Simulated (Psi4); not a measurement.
# B3LYP/3-21G run of GeClF (SMILES [F][Ge][Cl])

Aim: the vertical electron affinity of GeClF at B3LYP/3-21G, from 2 runs. Input form: a Python script.

The calculation is run with Psi4 1.11.

## (1) The molecule

GeClF: 3 atoms, total charge 0, spin state singlet. SMILES: `[F][Ge][Cl]`. The coordinates come from a PBE0-D4/def2-TZVP relaxation.

Bond lengths: F1–Ge2 1.748 Å, Ge2–Cl3 2.180 Å. Angles: F1–Ge2–Cl3 98.3°.

## (2) The energy at B3LYP/3-21G

job.py reads:

```python
import psi4

psi4.set_memory(1600000000)
psi4.set_num_threads(1)
psi4.set_output_file('clfge.out', False)

geom = psi4.geometry("""
0 1
F      0.110400     1.418700     0.206200
Ge    -0.762800     0.035600    -0.410300
Cl     0.641600    -1.519100     0.191000
symmetry c1
""")

options = {'basis': '3-21G', 'puream': True, 'scf_type': 'pk', 'dft_radial_points': 99, 'dft_spherical_points': 590}
psi4.set_options(options)

E = psi4.energy('b3lyp', molecule=geom)
print(f'total energy {E:.8f} hartree = {E * 27.211386:.5f} eV')
```

Started as:

```console
$ python job.py
```

clfge.out:

```text
[...]
  Running in c1 symmetry.
[...]
  Nuclear repulsion =  246.377351934708940
[...]
  Multiplicity = 1
[...]
  Nalpha       = 29
  Nbeta        = 29
[...]
    Number of basis functions: 44
[...]
   @RKS iter   1: -2624.12035248132452   -3.46470e+00   1.52395e-02 ADIIS/DIIS
[...]
   @RKS iter   8: -2624.36523970694816   -1.83127e-09   2.69154e-07 DIIS
[...]
    Orbital Energies [Eh]
    ---------------------
    Doubly Occupied:
       1A   -396.187211     2A   -100.808700     3A    -49.568159
       4A    -43.988843     5A    -43.988389     6A    -43.987322
       7A    -24.539492     8A     -9.379604     9A     -7.148624
      10A     -7.143775    11A     -7.141901    12A     -6.196087
      13A     -4.346400    14A     -4.344082    15A     -4.339241
      16A     -1.184016    17A     -1.137845    18A     -1.133954
      19A     -1.130099    20A     -1.128053    21A     -1.101924
      22A     -0.826805    23A     -0.527789    24A     -0.414475
      25A     -0.398902    26A     -0.393078    27A     -0.335591
      28A     -0.327902    29A     -0.292765
[...]
  @RKS Final Energy: -2624.36523970694816
   => Energetics <=
    Nuclear Repulsion Energy =            246.3773519347089405
    One-Electron Energy =               -4147.7114990281525024
    Two-Electron Energy =                1371.7691836122337463
    DFT Exchange-Correlation Energy =     -94.8002762257376759
    Empirical Dispersion Energy =           0.0000000000000000
    VV10 Nonlocal Energy =                  0.0000000000000000
    Total Energy =                      -2624.3652397069477047
[...]
 Multipole Moments:
 ------------------------------------------------------------------------------------
     Multipole            Electronic (a.u.)      Nuclear  (a.u.)        Total (a.u.)
 ------------------------------------------------------------------------------------
 L = 1.  Multiply by 2.5417464519 to convert [e a0] to [Debye]
 Dipole X            :         -5.0590667            4.0496531           -1.0094135
 Dipole Y            :          2.7011914           -2.3583850            0.3428064
 Dipole Z            :          0.0000000            0.0000000            0.0000000
 Magnitude           :                                                    1.0660356
[...]
```

The script printed:

```text
total energy -2624.36523971 hartree = -71412.61554 eV
```

Run time: 3.3 s. Hardware: 1 thread of AMD EPYC 9R45 (Zen 5), shared host; peak memory 0.37 GiB.

## (3) The doublet anion, same level

run.py reads:

```python
import psi4

psi4.set_memory('1600 MB')
psi4.set_num_threads(1)
psi4.set_output_file('psi4.out', False)

molecule = psi4.geometry("""
-1 2
F      0.110400     1.418700     0.206200
Ge    -0.762800     0.035600    -0.410300
Cl     0.641600    -1.519100     0.191000
units angstrom
symmetry c1
""")

options = {'basis': '3-21G', 'reference': 'uks', 'puream': True, 'scf_type': 'pk', 'dft_radial_points': 99, 'dft_spherical_points': 590, 'maxiter': 100}
psi4.set_options(options)

result, w = psi4.energy('b3lyp', molecule=molecule, return_wfn=True)
print(f'total energy {result:.8f} hartree = {result * 27.211386:.5f} eV')
```

Started as:

```console
$ python run.py
```

psi4.out:

```text
[...]
  Running in c1 symmetry.
[...]
  Nuclear repulsion =  246.377351934708940
[...]
  Multiplicity = 2
[...]
  Nalpha       = 30
  Nbeta        = 29
[...]
    Number of basis functions: 44
[...]
   @UKS iter   1: -2623.96260840769992   -3.30695e+00   1.72092e-02 ADIIS/DIIS
[...]
   @UKS iter   8: -2624.38112224585848   -1.17975e-08   6.65710e-07 DIIS
[...]
   @S^2 Observed:                7.508548450E-01
[...]
    Orbital Energies [Eh]
    ---------------------
    Alpha Occupied:
       1A   -395.888990     2A   -100.577895     3A    -49.271325
       4A    -43.692131     5A    -43.691181     6A    -43.690866
       7A    -24.273161     8A     -9.148605     9A     -6.917525
      10A     -6.912584    11A     -6.912192    12A     -5.901367
      13A     -4.052836    14A     -4.047184    15A     -4.046845
      16A     -0.917209    17A     -0.843801    18A     -0.837733
      19A     -0.837545    20A     -0.833049    21A     -0.821240
      22A     -0.595628    23A     -0.279875    24A     -0.174915
      25A     -0.158784    26A     -0.149503    27A     -0.115982
      28A     -0.105858    29A     -0.053919    30A      0.077380
    Alpha Virtual:
[...]
  @UKS Final Energy: -2624.38112224585848
   => Energetics <=
    Nuclear Repulsion Energy =            246.3773519347089405
    One-Electron Energy =               -4163.1317849395172743
    Two-Electron Energy =                1387.4189033580883006
    DFT Exchange-Correlation Energy =     -95.0455925991384305
    Empirical Dispersion Energy =           0.0000000000000000
    VV10 Nonlocal Energy =                  0.0000000000000000
    Total Energy =                      -2624.3811222458584780
  UHF NO Occupations:
  HONO-2 :   28  A 1.9999468
  HONO-1 :   29  A 1.9996830
[...]
 Multipole Moments:
 ------------------------------------------------------------------------------------
     Multipole            Electronic (a.u.)      Nuclear  (a.u.)        Total (a.u.)
 ------------------------------------------------------------------------------------
 L = 1.  Multiply by 2.5417464519 to convert [e a0] to [Debye]
 Dipole X            :         -4.4072603            4.0496531           -0.3576072
 Dipole Y            :          2.6131103           -2.3583850            0.2547253
 Dipole Z            :         -0.0000000            0.0000000           -0.0000000
 Magnitude           :                                                    0.4390534
[...]
```

The script printed:

```text
total energy -2624.38112225 hartree = -71413.04773 eV
```

Wall time 4.2 s (1 thread of AMD EPYC 9R45 (Zen 5), shared host); peak memory 0.37 GiB.

## (4) Results

At B3LYP/3-21G:

```
                                         quantity           value
                      singlet GeClF: total energy  -2624.36524 Eh
                     singlet GeClF: dipole moment          2.71 D
                       singlet GeClF: HOMO energy        -7.97 eV
                       singlet GeClF: LUMO energy        -2.94 eV
                     singlet GeClF: HOMO–LUMO gap         5.03 eV
                      doublet anion: total energy  -2624.38112 Eh
doublet anion: HOMO energy (highest over α and β)         2.11 eV
 doublet anion: LUMO energy (lowest over α and β)         4.47 eV
                              doublet anion: ⟨S²⟩           0.751
vertical electron affinity (to the doublet anion)        0.432 eV
```

**Reading.** At fixed nuclei the extra electron is bound by 0.43 eV (41.7 kJ/mol). The basis has no diffuse functions, so the error can be as large as this value. The HOMO (doublet anion) lies at positive energy, 2.11 eV, from the functional's self-interaction, a short basis or an electron that isn't bound; only total energies against the neutral tell.
